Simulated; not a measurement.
# RuS: one candidate structure

Aim: relax RuS from this start, zinc blende type (F-43m, No. 216), and see where it ends.

Program: an electronic-structure code. Level of theory: DFT r2SCAN, scalar-relativistic, plane waves, PAW. These are calculated values, not measurements.

**1. The system as given**

The structure is cubic, space group F-43m (No. 216). The conventional cell has a = 5.336 Å, b = 5.336 Å, c = 5.336 Å, α = 90.00°, β = 90.00°, γ = 90.00°. Ru (site symmetry -43m) is surrounded by 4 S at 2.31 Å. S (site symmetry -43m) has 4 Ru at 2.31 Å as nearest neighbours.

Coordinates:

```
CELL_PARAMETERS angstrom
0.00000 2.66819 2.66819
2.66819 0.00000 2.66819
2.66819 2.66819 0.00000
ATOMIC_POSITIONS crystal
Ru 0.00000 0.00000 0.00000
S 0.75000 0.75000 0.75000
```

**2. Quick check of gap, pressure and forces**

Contents of input.yaml:

```yaml
crystal:
  lattice:
    - [0.0, 2.6681901838, 2.6681901838]
    - [2.6681901838, 0.0, 2.6681901838]
    - [2.6681901838, 2.6681901838, 0.0]
  atoms:
    - { symbol: Ru, position: [0.0, 0.0, 0.0], spin: 1.0 }
    - { symbol: S, position: [0.75, 0.75, 0.75] }
basis:
  ecutwfc: 500
kpoints:
  mp_grid: { grid: [6, 6, 6] }
hamiltonian:
  xc: r2scan
scf:
  occupations: { method: gaussian, width: 0.1 }
  lower_state_search: "off"
output:
  forces: true
  stress: true
  eigenvalues: true
  populations: true
magnetization:
  spin_polarized: true
```

Launch:

```bash
> dft run input.yaml --threads 1 --pin off --max-ram 2560MiB --backend cpu --events-out ev --progress --plain --runs-dir out
```

The program printed, shortened:

```text
[...]
this state was not tested for a lower state beside it, because the mixer in use, unlike msr1, does not test its closes by its own steps (another_mixer; see scf.mixing.algorithm and scf.lower_state_search)
SCF converged after 17 iterations
Magnetization: 0.3605 μB (11.1802 up, 10.8198 down)
Absolute magnetization: 0.3730 μB (∫|ρ↑−ρ↓|, with the PAW one-centre terms)
Spin contamination: 0.0042 ħ² per cell (⟨S²⟩ above its minimum at these occupations)
Per-site moments (μB) at R_I (Å): [(0.2868362832104132, 0.9531721985358668), (0.006679308190342375, 0.9531721985358668)]
Free energy (F): -6796.881408 eV
[...]
E sigma→0 (E₀):  -6796.877208 eV
Entropy (-TS):   -0.008400 eV (-4.200 meV/atom)
Fermi energy:    11.644004 eV
[...]
--- Forces (eV/Å), atoms counted from 1 ---
  atom   1  Ru     0.00000000    -0.00000000     0.00000000
  atom   2  S     -0.00000000    -0.00000000     0.00000000
[...]
--- Stress (GPa, compression-positive) ---
      -11.356914      -0.000000       0.000000
       -0.000000     -11.356914      -0.000000
        0.000000      -0.000000     -11.356914
  P = ⅓ Tr σ = -11.3569 GPa (-113.569 kbar)
--- Band table (eV; the first three rows and the last of 32) ---
  k-point 0 ↑: bands = ["-63.5140", "-32.7907", "-32.7907", "-32.7907", "-4.1366", "5.3968", "5.3968", "5.3968", "9.4267", "9.4267", "13.7992", "14.6549", "14.6549", "14.6549", "19.5239", "19.5239"]
[...]
--- Löwdin populations: 2 sites ---
  site symbol       q [e]    m [muB]
     0     Ru     15.8186     0.3204
     1      S      5.9624     0.0372
  spilling = 0.009954 (of n_electrons = 22.000000)
```

Wall time 13 s (1 thread of Arm Neoverse V2, shared host); peak memory 0.41 GiB.

Per atom:

| atom | moment in the atom's sphere (μB) | Löwdin electrons |
| --- | --- | --- |
| Ru1 | 0.29 | 15.82 |
| S2 | 0.01 | 5.96 |

The Löwdin counts miss 0.22 of the 22 electrons, which the atomic orbitals do not span, so they are no charges.

The probe gives pressure -11.4 GPa, largest force 0.00 eV/Å, gap on this mesh none (metal). Stress or forces are large, so a loose relaxation on a coarse mesh comes first.

**3. Rough relaxation on the coarse mesh**

Changes to input.yaml since step 2:

```diff
@@ -6,3 +6,3 @@
   atoms:
-    - { symbol: Ru, position: [0.0, 0.0, 0.0], spin: 1.0 }
+    - { symbol: Ru, position: [0.0, 0.0, 0.0], spin: 0.32 }
     - { symbol: S, position: [0.75, 0.75, 0.75] }
@@ -24 +24,6 @@
   spin_polarized: true
+relax:
+  adjacent_minimum: "off"
+  f_tol: 0.04
+  max_steps: 70
+  cell: { stress_tol: 0.4 }
```

Launch:

```bash
> dft run input.yaml --threads 1 --pin off --max-ram 2560MiB --backend cpu --events-out ev --progress --plain --runs-dir out
```

The program printed:

```text
Warning: RAYON_NUM_THREADS=1 ignored (pool sized by the plan → 1); use --threads N
Engine: dft, aarch64-unknown-linux-gnu
Pseudopotentials: kind: paw
Pseudopotential: Ru, paw, valence charge 16, recommended cutoff 500 eV (meta_gga), Ru.paw
Pseudopotential: S, paw, valence charge 6, recommended cutoff 500 eV (meta_gga), S.paw
Functional definition: r2SCAN
  parameter k0 = 0.174
  parameter k1 = 0.065
  parameter a1 = 4.9479
  exchange = r2scan_x(k0 = k0, k1 = k1, a1 = a1)
  correlation = r2scan_c
Crystal: 2 atoms, lattice volume = 37.991 Å³
Basis set: ecut = 500 eV, 941 PW (Γ), exchange–correlation on 120×120×120 points (64 copies of the dense FFT grid, shifted against one another)
Bands: 16, of which v1, the nominal top of the filled ones, is band 11 counted from 1 (10 counted from 0)
Symmetry: 24 space group operations
Space group: F-43m (ITA 216), of the structure as read, at distance tolerance 3.4e-5 Å
Magnetic group: BNS 216.74 (UNI 1576), of the structure as read, at distance tolerance 3.4e-5 Å
k-points: 16 of 216 (time reversal used)
Non-local potential: Ru, projectors of the file, l = 0: 3, l = 1: 2, l = 2: 2, l = 3: 1
Non-local potential: S, projectors of the file, l = 0: 2, l = 1: 2, l = 2: 2
PAW form: soft (Blöchl's): semilocal exchange-correlation on the pseudo side does not see the compensation charge
PAW frozen core: Ru, regenerated for the run's functional (the file was generated under x = pbe(κ = 0.804, μ = 0.2195149727645171), c = pbe(β = 0.06672455060314922))
PAW frozen core: S, regenerated for the run's functional (the file was generated under x = pbe(κ = 0.804, μ = 0.2195149727645171), c = pbe(β = 0.06672455060314922))
PAW one-centre angular grid: Ru, 590 points (default); XC on 160 Gauss nodes
PAW one-centre angular grid: S, 302 points (default); XC on 160 Gauss nodes
Initial density: superposition of atomic densities (chi_scale 0.1, normalization cell)
Starting moments: Σ|m| = 0.32 μB on 1 of 2 sites
Initial wavefunctions: pseudopotential atomic-orbital guess
Functional: x = r2scan, c = r2scan; τ floored in thin density (d = 2e-4 eV/Å³)
SCF iter   1: F=-6795.791185 eV  HF=-6797.121939 eV  |F-HF|=1.33e0  |Δ(HF+E_count)|=         —  Δρ=3.64e-2 (↑3.64e-2 ↓3.64e-2)  dr2=1.92e0  dr2_τ=2.71e-2  dr2_m=4.78e-3  M=0.336 μB ∫|m|=0.336 μB  β_m=0.30  ethr=3.10e-3  ⟨swp⟩=5.2  Hψ=2802  notcnv=0
preconditioner: auto → Kerker (q_TF=auto, 2.491 Å⁻¹)  [metal: Δε(μ)=0.057 eV  Ē_g=10.294 eV  σ=0.100 eV  W_gap=0.31  n_scr=14 (ndim 8)  ℏωp=22.5 eV  f_vac=0.000  D(μ)=2.41/eV (n_scr^D=26)]
spin=Collinear: Kerker preconditioning applied to the charge; magnetization (m = ρ↑ − ρ↓) channel mixes plain (no charge-response kernel on spin).
SCF iter   2: F=-6796.663430 eV  HF=-6796.896280 eV  |F-HF|=2.33e-1  |Δ(HF+E_count)|=   2.26e-1  Δρ=2.31e-2 (↑2.08e-2 ↓2.31e-2)  dr2=5.00e-1  dr2_τ=5.86e-3  dr2_m=2.89e-3  M=0.340 μB ∫|m|=0.340 μB  β_m=1.00  ethr=3.10e-3  ⟨swp⟩=2.0  Hψ=1027  notcnv=0  defer=24  κ⁻¹=1.0e0(r=1)
SCF iter   3: F=-6796.876017 eV  HF=-6796.863329 eV  |F-HF|=1.27e-2  |Δ(HF+E_count)|=   3.30e-2  Δρ=1.11e-2 (↑9.62e-3 ↓1.11e-2)  dr2=7.33e-2  dr2_τ=4.25e-3  dr2_m=3.38e-4  M=0.335 μB ∫|m|=0.340 μB  β_m=1.00  ethr=2.27e-3  ⟨swp⟩=2.2  Hψ=871  notcnv=0  defer=24  κ⁻¹=4.0e-3(r=2)
SCF iter   4: F=-6796.873181 eV  HF=-6796.881171 eV  |F-HF|=7.99e-3  |Δ(HF+E_count)|=   1.78e-2  Δρ=3.28e-3 (↑2.45e-3 ↓3.28e-3)  dr2=1.49e-2  dr2_τ=3.94e-4  dr2_m=2.58e-4  M=0.352 μB ∫|m|=0.359 μB  β_m=1.00  ethr=3.33e-4  ⟨swp⟩=2.0  Hψ=1003  notcnv=0  defer=25  κ⁻¹=1.2e-4(r=3)
SCF iter   5: F=-6796.880904 eV  HF=-6796.880073 eV  |F-HF|=8.31e-4  |Δ(HF+E_count)|=   1.10e-3  Δρ=1.53e-3 (↑1.53e-3 ↓1.22e-3)  dr2=1.92e-3  dr2_τ=5.62e-5  dr2_m=5.25e-5  M=0.355 μB ∫|m|=0.364 μB  β_m=1.00  ethr=6.77e-5  ⟨swp⟩=2.4  Hψ=929  notcnv=0  defer=25  κ⁻¹=7.1e-5(r=4)
SCF iter   6: F=-6796.881346 eV  HF=-6796.880968 eV  |F-HF|=3.78e-4  |Δ(HF+E_count)|=   8.96e-4  Δρ=4.52e-4 (↑3.11e-4 ↓4.52e-4)  dr2=8.94e-5  dr2_τ=7.49e-6  dr2_m=1.26e-5  M=0.357 μB ∫|m|=0.368 μB  β_m=1.20  ethr=8.75e-6  ⟨swp⟩=2.2  Hψ=851  notcnv=0  defer=25
Mixer restart at iter 6: flushing history
spin-set hold released at iteration 6 (site moments contracting): the magnetisation degrees of freedom join the quasi-Newton model from the next iteration; the mixer history was flushed
SCF iter   7: F=-6796.881388 eV  HF=-6796.881121 eV  |F-HF|=2.67e-4  |Δ(HF+E_count)|=   1.53e-4  Δρ=2.73e-4 (↑2.23e-4 ↓2.73e-4)  dr2=4.10e-5  dr2_τ=2.17e-6  dr2_m=2.44e-6  M=0.358 μB ∫|m|=0.370 μB  β_m=1.20  ethr=4.06e-7  ⟨swp⟩=2.4  Hψ=813  notcnv=0  defer=25  κ⁻¹=1.0e0(r=1)
SCF iter   8: F=-6796.881402 eV  HF=-6796.881306 eV  |F-HF|=9.68e-5  |Δ(HF+E_count)|=   1.85e-4  Δρ=1.36e-4 (↑1.36e-4 ↓1.34e-4)  dr2=1.78e-5  dr2_τ=4.26e-7  dr2_m=6.94e-8  M=0.360 μB ∫|m|=0.372 μB  β_m=1.20  ethr=1.86e-7  ⟨swp⟩=2.1  Hψ=824  notcnv=0  defer=25  κ⁻¹=5.7e-2(r=2)
SCF iter   9: F=-6796.881407 eV  HF=-6796.881401 eV  |F-HF|=5.85e-6  |Δ(HF+E_count)|=   9.55e-5  Δρ=5.79e-5 (↑5.61e-5 ↓5.79e-5)  dr2=5.52e-6  dr2_τ=4.43e-8  dr2_m=2.84e-8  M=0.360 μB ∫|m|=0.373 μB  β_m=1.20  ethr=8.08e-8  ⟨swp⟩=2.0  Hψ=834  notcnv=0  defer=25  κ⁻¹=2.9e-2(r=3)
SCF iter  10: F=-6796.881408 eV  HF=-6796.881398 eV  |F-HF|=9.83e-6  |Δ(HF+E_count)|=   3.35e-6  Δρ=3.40e-5 (↑3.40e-5 ↓3.12e-5)  dr2=9.85e-7  dr2_τ=2.39e-8  dr2_m=5.95e-9  M=0.361 μB ∫|m|=0.373 μB  β_m=1.20  ethr=2.51e-8  ⟨swp⟩=2.0  Hψ=829  notcnv=0  defer=25  κ⁻¹=2.8e-3(r=4)
SCF iter  11: F=-6796.881408 eV  HF=-6796.881406 eV  |F-HF|=2.48e-6  |Δ(HF+E_count)|=   7.88e-6  Δρ=1.80e-5 (↑1.80e-5 ↓1.78e-5)  dr2=2.88e-7  dr2_τ=7.76e-9  dr2_m=3.20e-9  M=0.361 μB ∫|m|=0.373 μB  β_m=1.20  ethr=4.48e-9  ⟨swp⟩=2.0  Hψ=829  notcnv=0  defer=25  κ⁻¹=1.5e-3(r=5)
iter 12 did not close the SCF: its close was put off for a magnetic moment that had not settled (scf_convergence_deferred on its scf_iter line)
SCF iter  12: F=-6796.881408 eV  HF=-6796.881408 eV  |F-HF|=6.72e-9  |Δ(HF+E_count)|=   2.64e-6  Δρ=6.30e-6 (↑5.93e-6 ↓6.30e-6)  dr2=3.13e-8  dr2_τ=7.64e-10  dr2_m=2.80e-9  M=0.360 μB ∫|m|=0.373 μB  β_m=1.20  ethr=4.55e-10  ⟨swp⟩=7.8  Hψ=2510  notcnv=0  κ⁻¹=3.0e-4(r=6)
iter 13 did not close the SCF: its close was put off for a magnetic moment that had not settled (scf_convergence_deferred on its scf_iter line)
SCF iter  13: F=-6796.881408 eV  HF=-6796.881408 eV  |F-HF|=3.97e-9  |Δ(HF+E_count)|=   1.06e-8  Δρ=3.68e-6 (↑3.68e-6 ↓3.65e-6)  dr2=1.32e-8  dr2_τ=1.81e-10  dr2_m=4.59e-10  M=0.360 μB ∫|m|=0.373 μB  β_m=1.20  ethr=1.42e-10  ⟨swp⟩=1.6  Hψ=1525  notcnv=0  κ⁻¹=1.0e-4(r=7)
iter 14 did not close the SCF: its close was put off for a magnetic moment that had not settled (scf_convergence_deferred on its scf_iter line)
SCF iter  14: F=-6796.881408 eV  HF=-6796.881408 eV  |F-HF|=2.76e-9  |Δ(HF+E_count)|=   3.82e-9  Δρ=1.82e-6 (↑1.44e-6 ↓1.82e-6)  dr2=2.30e-9  dr2_τ=5.18e-11  dr2_m=2.62e-10  M=0.360 μB ∫|m|=0.373 μB  β_m=1.20  ethr=5.99e-11  ⟨swp⟩=1.7  Hψ=1581  notcnv=0  κ⁻¹=1.6e-5(r=8)
SCF iter  15: F=-6796.881408 eV  HF=-6796.881408 eV  |F-HF|=1.53e-9  |Δ(HF+E_count)|=   1.62e-9  Δρ=9.05e-7 (↑7.93e-7 ↓9.05e-7)  dr2=5.73e-10  dr2_τ=1.27e-11  dr2_m=1.34e-11  M=0.360 μB ∫|m|=0.373 μB  ethr=1.04e-11  ⟨swp⟩=1.4  Hψ=1448  notcnv=0
SCF 1 converged in 15 iterations: F = -6796.881408 eV  dr2 = 5.73e-10
relax step   1: F+E_penalty+E_count = -6796.88140837 eV  Δ(F+E_penalty+E_count) = +0.000e0 eV  max|allowed force component| = 5.320e-17 eV/Å  Δτ_max = 0.0000 Å  P = -11.357 GPa  Ω = 37.991 Å³  (15 SCF iters, dr2 threshold 1.00e-7 eV, accepted)
[... 22 lines left out ...]
relax step   2: F+E_penalty+E_count = -6797.00734589 eV  Δ(F+E_penalty+E_count) = -1.259e-1 eV  max|allowed force component| = 6.765e-17 eV/Å  Δτ_max = 0.0000 Å  P = -1.487 GPa  Ω = 35.063 Å³  energy of the carried Pulay correction = +1.051e-3 eV  (11 SCF iters, dr2 threshold 2.00e-7 eV, accepted)
[... 14 lines left out ...]
relax step   3: F+E_penalty+E_count = -6797.00901852 eV  Δ(F+E_penalty+E_count) = -1.673e-3 eV  max|allowed force component| = 9.368e-17 eV/Å  Δτ_max = 0.0000 Å  P = +0.294 GPa  Ω = 34.660 Å³  energy of the carried Pulay correction = +1.202e-3 eV  (8 SCF iters, dr2 threshold 2.00e-7 eV, accepted)
[... 11 lines left out ...]
relax step   4: F+E_penalty+E_count = -6797.00798475 eV  Δ(F+E_penalty+E_count) = +1.034e-3 eV  max|allowed force component| = 7.980e-17 eV/Å  Δτ_max = 0.0000 Å  P = +0.278 GPa  Ω = 34.660 Å³  stress off target by 2.78e-1 GPa  SCF on the basis re-selected at this cell (its energy is not comparable with the rows above)  (5 SCF iters)
basis re-selected at this cell: Δ(F+E_penalty+E_count) = +1.034e-3 eV, ΔP = -0.016 GPa vs the last step (what re-selecting the basis moved, of the pressure what is left beyond the Pulay correction that the steps carried, after the strain that the cell walked since its last selection, with what the two solves' SCF thresholds leave and, on support functions, any second-order correction that the steps lacked; it is no measure of the basis error at this ecutwfc). The dense FFT grid was sized anew with the basis: this SCF ran on 27×27×27 points, the steps before it on 30×30×30, so part of this shift can come from that change (see relax.cell in the input reference). This SCF's stress stands 2.78e-1 GPa from its target on what of the cell is left free (relax.cell.stress_tol is 4.00e-1 GPa) and its largest allowed force component is 7.98e-17 eV/Å (relax.f_tol is 4.00e-2 eV/Å): within both
SCF converged after 5 iterations
Stability not checked: this state was not tested for a lower state beside it, because the mixer in use, unlike msr1, does not test its closes by its own steps (another_mixer; see scf.mixing.algorithm and scf.lower_state_search)
Magnetization: 0.3529 μB (11.1765 up, 10.8235 down)
Absolute magnetization: 0.3597 μB (∫|ρ↑−ρ↓|, with the PAW one-centre terms)
Spin contamination: 0.0025 ħ² per cell (⟨S²⟩ above its minimum at these occupations)
Per-site moments (μB) at R_I (Å): [(0.26101075842802035, 0.9244626590291409), (0.014815336083696591, 0.9244626590291409)]
Free energy (F): -6797.007985 eV
Harris-Foulkes:  -6797.007985 eV  (|F-HF|=4.54e-10)
Internal energy: -6797.000069 eV  (E = F + TS)
E sigma→0 (E₀):  -6797.004027 eV
Entropy (-TS):   -0.007916 eV (-3.958 meV/atom)
Fermi energy:    13.346901 eV
--- Per-component energies (eV) ---
  E_band       = -205.861951
  E_kinetic    = 626.018869
  E_local      = -2076.291816  (includes V_loc(G=0)·N_el)
  E_nonlocal   = 373.972043
  E_hartree    = 722.399240
  E_xc         = -275.966203
  E_vxc        = -361.451588  (∫ρ·V_xc dr)
  E_paw        = -4090.151407  (= ΣΔE_a)
  E_vpaw       = -236.112638  (= ΣTr[D̂ρ^β])
  E_aug_tail   = 0.000078  (compensation charges beyond the density's cutoff)
  E_vtau       = 23.204072  (kinetic-family band-sum trace: ∫τ·v_τ [+ j·A + Jᵃ·Aᵃ] dr)
  E_ewald      = -2076.560151
  E_core_change = -0.420722  (= ΣΔE_core)
  E_smearing   = -0.007916  (= −TS)
  E_closure    = -0.000000  (closes the sum)
  Σ components = -6797.007985   (vs F -6797.007985, Δ=0.00e0)
--- Forces (eV/Å), atoms counted from 1 ---
  atom   1  Ru     0.00000000    -0.00000000    -0.00000000
  atom   2  S      0.00000000     0.00000000     0.00000000
  max |Σ_I F_I| component: 3.03e-16 eV/Å
--- Stress (GPa, compression-positive) ---
        0.278209       0.000000       0.000000
        0.000000       0.278209       0.000000
        0.000000       0.000000       0.278209
  P = ⅓ Tr σ = 0.2782 GPa (2.782 kbar)
--- Band table (eV; the first three rows and the last of 32) ---
  k-point 0 ↑: bands = ["-62.0186", "-31.3177", "-31.3177", "-31.3177", "-3.0684", "6.4545", "6.4545", "6.4545", "10.7455", "10.7455", "15.6766", "16.7369", "16.7369", "16.7369", "21.4270", "21.4270"]
  k-point 1 ↑: bands = ["-62.0178", "-31.3322", "-31.3199", "-31.3199", "-2.8478", "6.2749", "6.5979", "6.5979", "10.6884", "10.6884", "15.1268", "16.4119", "16.4119", "16.9785", "20.6846", "21.7650"]
  k-point 2 ↑: bands = ["-62.0162", "-31.3611", "-31.3243", "-31.3243", "-2.3920", "6.1681", "6.8453", "6.8453", "10.8385", "10.8385", "12.8069", "15.3680", "15.3680", "18.0571", "20.9730", "22.3177"]
  k-point 15 ↓: bands = ["-61.7032", "-31.0371", "-31.0138", "-31.0069", "-1.8093", "6.0562", "7.4696", "8.1037", "10.4314", "10.9706", "11.9106", "13.0754", "14.1029", "20.2349", "21.6624", "22.9127"]
--- Relaxed structure (3 steps of the walk, 3 accepted, 1 SCFs on fresh bases) ---
  F+E_penalty+E_count = -6797.00798475 eV   max|allowed force component| = 7.980e-17 eV/Å   (the final SCF, on the basis selected at the relaxed cell)
  cell:  # Å, volume = 34.6605 Å³
    - [-2.751500897763618e-33, 2.5878243153756695, 2.5878243153756695]
    - [2.5878243153756695, -2.751500897763618e-33, 2.5878243153756695]
    - [2.5878243153756695, 2.5878243153756695, -3.668667863684824e-33]
  atoms:
    - { symbol: Ru, position: [-5.834641702698463e-34, 4.511320904148296e-34, 1.0887321115344552e-33] }
    - { symbol: S, position: [0.75, 0.75, 0.75] }
--- Löwdin populations: 2 sites ---
  site symbol       q [e]    m [muB]
     0     Ru     15.8717     0.2943
     1      S      5.8832     0.0536
  spilling = 0.011139 (of n_electrons = 22.000000)
```

Wall time 30 s (1 thread of Arm Neoverse V2, shared host); peak memory 0.42 GiB.

Relaxation path:

| step | energy from step 1 (eV/cell) | largest force component (eV/Å) | pressure (GPa) | volume (Å³) |
| --- | --- | --- | --- | --- |
| 1 | 0.0000 | 0.0000 | -11.36 | 37.99 |
| 2 | -0.1259 | 0.0000 | -1.49 | 35.06 |
| 3 | -0.1276 | 0.0000 | 0.29 | 34.66 |
| 4 | -0.1266 | 0.0000 | 0.28 | 34.66 |

Step 1 is the start. Step 4 repeats the geometry before it on a plane-wave basis chosen anew for that cell, so its energy need not be comparable with the rows above.

Lengths and angles in the start's conventional setting:

|  | before | after | change |
| --- | --- | --- | --- |
| a (Å) | 5.336 | 5.176 | -3.0 % |
| b (Å) | 5.336 | 5.176 | -3.0 % |
| c (Å) | 5.336 | 5.176 | -3.0 % |
| volume (Å³/atom) | 19.00 | 17.33 | -8.8 % |
| shortest distance (Å) | 2.311 | 2.241 | -3.0 % |
| space group (0.01 Å) | F-43m | F-43m | same |

The run keeps the 24 symmetry operations of the start, so it could not have lowered the symmetry.

By site:

| atom | moment in the atom's sphere (μB) | Löwdin electrons |
| --- | --- | --- |
| Ru1 | 0.26 | 15.87 |
| S2 | 0.01 | 5.88 |

The Löwdin counts miss 0.25 of the 22 electrons, which the atomic orbitals do not span, so they are no charges.

(Continued in part 2 of 2.)
